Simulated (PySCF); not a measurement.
# CH10NNiO5+: ligand-field states, spin distribution, part 2 of 2

PySCF 2.14.0. Atoms count from 0. Earlier steps stand in the parts before.

## 5. Spin distribution: unrestricted DFT, spin states

Job settings and geometry (Å):

```
{"job": {"kind": "spin", "xc": "PBE"}, "charge": 1, "metal": "Ni", "open_shell": "d8"}
Ni     0.000000     0.000000     0.000000
C      0.053786    -0.013993     1.978862
N      0.304049    -0.001339     3.116926
O     -0.067767    -0.041046    -2.100182
H      0.135763    -0.856788    -2.581439
H      0.167989     0.702692    -2.674008
O      2.135910    -0.118364     0.044193
H      2.389824    -0.032282     0.980612
H      2.760141     0.421381    -0.464684
O     -2.106617     0.134927    -0.081880
H     -2.537636    -0.036200     0.771312
H     -2.638187    -0.301727    -0.764980
O     -0.078334     2.098859    -0.166736
H      0.254483     2.515212     0.646007
H     -1.022804     2.327453    -0.191729
O      0.173826    -2.103478    -0.194149
H     -0.243374    -2.573414     0.546815
H      1.125619    -2.269610    -0.083676
```

Method: unrestricted DFT energies of the spin multiplicities at one geometry, beside CASSCF and NEVPT2 of the metal shell.

The log of the run:

```text
multiplicity 3
final grid: 145000 points
cycle   1  E = -1994.6730392091  dE = -1.022e-01  |g| = 9.146e-02  |ddm| = 8.104e-01
cycle   2  E = -1994.6435236307  dE =  2.952e-02  |g| = 3.377e-01  |ddm| = 3.101e-01
cycle   3  E = -1994.6763254980  dE = -3.280e-02  |g| = 5.090e-02  |ddm| = 1.576e-01
cycle   4  E = -1994.6775015997  dE = -1.176e-03  |g| = 2.074e-02  |ddm| = 6.140e-02
cycle   5  E = -1994.6776220294  dE = -1.204e-04  |g| = 1.056e-02  |ddm| = 1.883e-02
cycle   6  E = -1994.6776349970  dE = -1.297e-05  |g| = 7.256e-03  |ddm| = 7.949e-03
cycle   7  E = -1994.6776578726  dE = -2.288e-05  |g| = 1.265e-03  |ddm| = 5.106e-03
cycle   8  E = -1994.6776585488  dE = -6.762e-07  |g| = 5.166e-04  |ddm| = 1.648e-03
converged SCF energy = -1994.6776585488
multiplicity 1
final grid: 145000 points
cycle   1  E = -1994.5321920704  dE = -5.943e-02  |g| = 4.044e-01  |ddm| = 1.582e+00
cycle   2  E = -1994.2829365014  dE =  2.493e-01  |g| = 1.188e+00  |ddm| = 1.532e+00
cycle   3  E = -1994.5377406224  dE = -2.548e-01  |g| = 6.101e-01  |ddm| = 6.489e-01
cycle   4  E = -1994.5972109030  dE = -5.947e-02  |g| = 3.791e-01  |ddm| = 3.933e-01
cycle   5  E = -1994.6153820414  dE = -1.817e-02  |g| = 2.450e-01  |ddm| = 1.673e-01
cycle   6  E = -1994.5345898036  dE =  8.079e-02  |g| = 3.653e-01  |ddm| = 1.501e+00
cycle   7  E = -1994.5770858852  dE = -4.250e-02  |g| = 2.488e-01  |ddm| = 8.822e-01
cycle   8  E = -1994.5951971241  dE = -1.811e-02  |g| = 2.297e-01  |ddm| = 1.483e+00
cycle   9  E = -1994.6231979325  dE = -2.800e-02  |g| = 1.776e-01  |ddm| = 8.930e-01
cycle  10  E = -1994.6221886742  dE =  1.009e-03  |g| = 1.820e-01  |ddm| = 6.777e-02
cycle  11  E = -1994.6216639509  dE =  5.247e-04  |g| = 1.866e-01  |ddm| = 6.426e-02
cycle  12  E = -1994.6127082732  dE =  8.956e-03  |g| = 1.650e-01  |ddm| = 4.802e-01
cycle  13  E = -1994.6185426092  dE = -5.834e-03  |g| = 1.883e-01  |ddm| = 3.300e-01
cycle  14  E = -1994.6201308924  dE = -1.588e-03  |g| = 1.817e-01  |ddm| = 6.719e-02
cycle  15  E = -1994.6223077931  dE = -2.177e-03  |g| = 1.653e-01  |ddm| = 5.587e-02
cycle  16  E = -1994.5063200414  dE =  1.160e-01  |g| = 5.100e-01  |ddm| = 1.487e+00
cycle  17  E = -1994.5464599355  dE = -4.014e-02  |g| = 3.601e-01  |ddm| = 1.635e-01
cycle  18  E = -1994.5397293257  dE =  6.731e-03  |g| = 3.908e-01  |ddm| = 5.272e-02
cycle  19  E = -1994.5424188897  dE = -2.690e-03  |g| = 3.565e-01  |ddm| = 1.392e-01
cycle  20  E = -1994.5453671315  dE = -2.948e-03  |g| = 3.507e-01  |ddm| = 6.889e-02
cycle  21  E = -1994.6163308412  dE = -7.096e-02  |g| = 2.017e-01  |ddm| = 1.498e+00
cycle  22  E = -1994.6151617212  dE =  1.169e-03  |g| = 2.443e-01  |ddm| = 1.597e-01
cycle  23  E = -1994.6199302790  dE = -4.769e-03  |g| = 2.121e-01  |ddm| = 1.041e-01
cycle  24  E = -1994.6108109563  dE =  9.119e-03  |g| = 2.722e-01  |ddm| = 1.563e-01
cycle  25  E = -1994.6154687081  dE = -4.658e-03  |g| = 2.134e-01  |ddm| = 1.134e-01
cycle  26  E = -1994.5367376533  dE =  7.873e-02  |g| = 3.877e-01  |ddm| = 1.497e+00
cycle  27  E = -1994.5208988339  dE =  1.584e-02  |g| = 4.374e-01  |ddm| = 1.318e-01
cycle  28  E = -1994.5311352908  dE = -1.024e-02  |g| = 4.109e-01  |ddm| = 1.571e-01
cycle  29  E = -1994.5287509944  dE =  2.384e-03  |g| = 4.190e-01  |ddm| = 5.931e-02
cycle  30  E = -1994.6120106741  dE = -8.326e-02  |g| = 2.423e-01  |ddm| = 1.495e+00
cycle  31  E = -1994.6116939381  dE =  3.167e-04  |g| = 2.773e-01  |ddm| = 3.539e-01
cycle  32  E = -1994.6190659791  dE = -7.372e-03  |g| = 2.101e-01  |ddm| = 1.955e-01
cycle  33  E = -1994.6087187732  dE =  1.035e-02  |g| = 2.850e-01  |ddm| = 1.239e-01
cycle  34  E = -1994.6111684459  dE = -2.450e-03  |g| = 2.620e-01  |ddm| = 6.542e-02
cycle  35  E = -1994.5254950557  dE =  8.567e-02  |g| = 4.245e-01  |ddm| = 1.495e+00
cycle  36  E = -1994.5291597319  dE = -3.665e-03  |g| = 4.146e-01  |ddm| = 7.151e-02
cycle  37  E = -1994.5285755763  dE =  5.842e-04  |g| = 4.170e-01  |ddm| = 8.459e-03
cycle  38  E = -1994.5277225438  dE =  8.530e-04  |g| = 4.197e-01  |ddm| = 1.472e-02
cycle  39  E = -1994.5873989266  dE = -5.968e-02  |g| = 2.583e-01  |ddm| = 1.324e+00
cycle  40  E = -1994.6096555809  dE = -2.226e-02  |g| = 3.105e-01  |ddm| = 1.069e+00
SCF not converged, last energy = -1994.6096555809
restart with level shift 0.25
final grid: 145000 points
cycle   1  E = -1994.6082954476  dE = -1.355e-01  |g| = 1.085e-01  |ddm| = 6.331e-01
cycle   2  E = -1994.6238128001  dE = -1.552e-02  |g| = 1.081e-01  |ddm| = 2.130e-01
cycle   3  E = -1994.6293710712  dE = -5.558e-03  |g| = 4.650e-02  |ddm| = 1.044e-01
cycle   4  E = -1994.6302965244  dE = -9.255e-04  |g| = 2.971e-02  |ddm| = 5.444e-02
cycle   5  E = -1994.6309424289  dE = -6.459e-04  |g| = 8.860e-03  |ddm| = 3.195e-02
cycle   6  E = -1994.6310745016  dE = -1.321e-04  |g| = 9.697e-03  |ddm| = 1.883e-02
cycle   7  E = -1994.6311406340  dE = -6.613e-05  |g| = 2.965e-03  |ddm| = 1.225e-02
cycle   8  E = -1994.6311594593  dE = -1.883e-05  |g| = 2.277e-03  |ddm| = 7.001e-03
cycle   9  E = -1994.6311683447  dE = -8.885e-06  |g| = 1.176e-03  |ddm| = 4.433e-03
cycle  10  E = -1994.6311716129  dE = -3.268e-06  |g| = 1.386e-03  |ddm| = 2.988e-03
cycle  11  E = -1994.6311735962  dE = -1.983e-06  |g| = 1.038e-03  |ddm| = 2.104e-03
cycle  12  E = -1994.6311746721  dE = -1.076e-06  |g| = 6.628e-04  |ddm| = 1.485e-03
cycle  13  E = -1994.6311752610  dE = -5.889e-07  |g| = 4.548e-04  |ddm| = 1.081e-03
level shift removed, Fock matrix diagonalised once more
converged SCF energy = -1994.6311752610
```

It took 3 min on 1 thread of Arm Neoverse V2, shared host; peak memory 0.49 GiB.

## 6. Ligand-field states: state-averaged CASSCF (basis ANO-RCC-MB)

Settings changed since step 5:

```diff
@@ -1,2 +1,2 @@
-{"job": {"kind": "spin", "xc": "PBE"}, "charge": 1, "metal": "Ni", "open_shell": "d8"}
+{"job": {"kind": "lf", "basis": "ANO-RCC-MB", "nevpt": true, "tol": 5, "max_cycle": 79}, "charge": 1, "metal": "Ni", "open_shell": "d8"}
 Ni     0.000000     0.000000     0.000000
```

Level: state-averaged CASSCF of the metal d shell, SC-NEVPT2 on the averaged canonical orbitals, state-interaction spin-orbit coupling.

The log of the run:

```text
basis functions 63, electrons 90, active (8e, 5o)
stage 1: DIIS on the effective Fock matrix, level shift 0.30
cycle   1  E = -1990.6947714851  dE = -1.991e+03  max|g| = 6.106e-01
cycle   2  E = -1990.8037839429  dE = -1.090e-01  max|g| = 1.868e-01
cycle   3  E = -1991.1197466919  dE = -3.160e-01  max|g| = 1.259e-01
cycle   4  E = -1991.1574216067  dE = -3.767e-02  max|g| = 6.381e-02
cycle   5  E = -1991.1549346602  dE =  2.487e-03  max|g| = 9.177e-02
cycle   6  E = -1991.1141895558  dE =  4.075e-02  max|g| = 1.388e-01
cycle   7  E = -1991.0495700321  dE =  6.462e-02  max|g| = 1.780e-01
cycle   8  E = -1990.9710944642  dE =  7.848e-02  max|g| = 1.743e-01
cycle   9  E = -1990.9820880967  dE = -1.099e-02  max|g| = 1.507e-01
cycle  10  E = -1990.9984095325  dE = -1.632e-02  max|g| = 1.460e-01
cycle  11  E = -1990.9812373039  dE =  1.717e-02  max|g| = 1.692e-01
cycle  12  E = -1990.9181799365  dE =  6.306e-02  max|g| = 1.743e-01
cycle  13  E = -1990.8291358765  dE =  8.904e-02  max|g| = 2.052e-01
cycle  14  E = -1990.7402161587  dE =  8.892e-02  max|g| = 2.428e-01
cycle  15  E = -1990.5889351672  dE =  1.513e-01  max|g| = 3.051e-01
stage 2: quasi-Newton rotations from the point of smallest gradient
cycle  17  E = -1991.1874710027  dE = -3.005e-02  max|g| = 3.656e-02
cycle  18  E = -1991.1885451804  dE = -1.074e-03  max|g| = 2.279e-02
cycle  19  E = -1991.1888399970  dE = -2.948e-04  max|g| = 5.142e-03
cycle  20  E = -1991.1888685741  dE = -2.858e-05  max|g| = 1.632e-03
cycle  21  E = -1991.1888703651  dE = -1.791e-06  max|g| = 4.348e-04
cycle  22  E = -1991.1888705810  dE = -2.159e-07  max|g| = 1.871e-04
cycle  23  E = -1991.1888706211  dE = -4.017e-08  max|g| = 8.101e-05
cycle  24  E = -1991.1888706255  dE = -4.394e-09  max|g| = 2.746e-05
cycle  25  E = -1991.1888706259  dE = -4.040e-10  max|g| = 5.113e-06
converged average energy = -1991.1888706259

 mult deg   label        CASSCF/cm-1   NEVPT2/cm-1
   3   1   3A2g                0.0           0.0
   3   1   3T2g             6041.4        6728.1
   3   1   3T2g             7955.0        8785.0
   3   1   3T2g             8166.0        9049.5
   1   1   1Eg             15467.9       13670.8
   3   1   3T1g            12656.4       13861.8
   3   1   3T1g            13266.9       14554.8
   1   1   1Eg             16744.8       15179.0
   3   1   3T1g            13746.7       15179.3
   1   1   1T2g            22443.5       21519.8
   1   1   1T2g            23920.6       23188.2
   1   1   1T2g            24410.9       23779.0
   3   1   3T1g            26572.7       26537.3
   3   1   3T1g            27534.6       27582.9
   1   1   1A1g            28402.2       28160.2
   3   1   3T1g            29396.9       29320.7
   1   1   1T1g            29512.8       29830.2
   1   1   1T1g            29906.0       30355.6
   1   1   1T1g            33359.6       34116.7
   1   1   1Eg             35581.8       36608.2
   1   1   1T2g            35913.3       37024.3
   1   1   1Eg             36789.7       37872.3
   1   1   1T2g            37005.9       38251.4
   1   1   1T2g            37320.5       38597.3
   1   1   1A1g            67824.8       62486.2

spin-orbit levels / cm-1
      0.00  x1  3A2g 0.99
      3.04  x1  3A2g 0.99
     13.24  x1  3A2g 0.99
   6642.93  x1  3T2g 0.95
   6781.35  x1  3T2g 0.96
   6802.37  x1  3T2g 0.97
   8751.59  x1  3T2g 0.92 3T2g 0.05
   8902.92  x1  3T2g 0.92 3T2g 0.04
   8903.76  x1  3T2g 0.95
   9018.51  x1  3T2g 0.91 3T2g 0.06
   9143.12  x1  3T2g 0.97
   9151.35  x1  3T2g 0.94 3T2g 0.04
  13290.72  x1  3T1g 0.49 1Eg 0.28 3T1g 0.22
  13563.17  x1  3T1g 0.76 3T1g 0.20
  13862.49  x1  1Eg 0.46 3T1g 0.36 3T1g 0.11
  13990.65  x1  3T1g 0.77 1Eg 0.14 3T1g 0.06
  14442.29  x1  3T1g 0.51 1Eg 0.41 3T1g 0.06
  14582.96  x1  3T1g 0.83 3T1g 0.15
  15023.62  x1  3T1g 0.60 3T1g 0.31 3T1g 0.07
  15355.95  x1  3T1g 0.87 3T1g 0.06 3T1g 0.03
  15465.09  x1  3T1g 0.84 3T1g 0.12
  15677.77  x1  3T1g 0.76 3T1g 0.12 1Eg 0.08
  16064.47  x1  1Eg 0.52 3T1g 0.25 3T1g 0.16
  21536.93  x1  1T2g 0.97
  23163.37  x1  1T2g 0.95 3T1g 0.04
  23761.81  x1  1T2g 0.96
  26606.96  x1  3T1g 0.94 3T1g 0.05
  26665.16  x1  3T1g 0.95
  26715.85  x1  3T1g 0.95 1T2g 0.04
  27693.31  x1  3T1g 0.92 1T1g 0.03
```

Wall time 8.3 s (1 thread of Arm Neoverse V2, shared host); peak memory 0.3 GiB.

These settings were drawn to be risky; the run ended normally, but its values are left out of the summary.

## 7. What came out

What follows sums up all 2 parts.

```
                                                                 quantity                 value
                                                              point group                    C1
                                     rotational constants (main isotopes)  1.50, 1.19, 1.10 GHz
                    spin-orbit constant ζ (step 3, state-averaged CASSCF)              648 cm⁻¹
ground multiplicity, μ(eff) at 300 K (step 3, 6 donors at 1.98 to 2.14 Å)            3, 3.26 μB
```

**Reading.** The optimisation took 21 steps and gained 0.308 eV; among the close pairs (by a distance rule), Ni0–O3 changed most, from 2.217 to 2.102 Å. In step 3, χT goes from 0.59 at 2 K to 1.33 cm³ K/mol at 300 K, as higher levels fill or mix in.
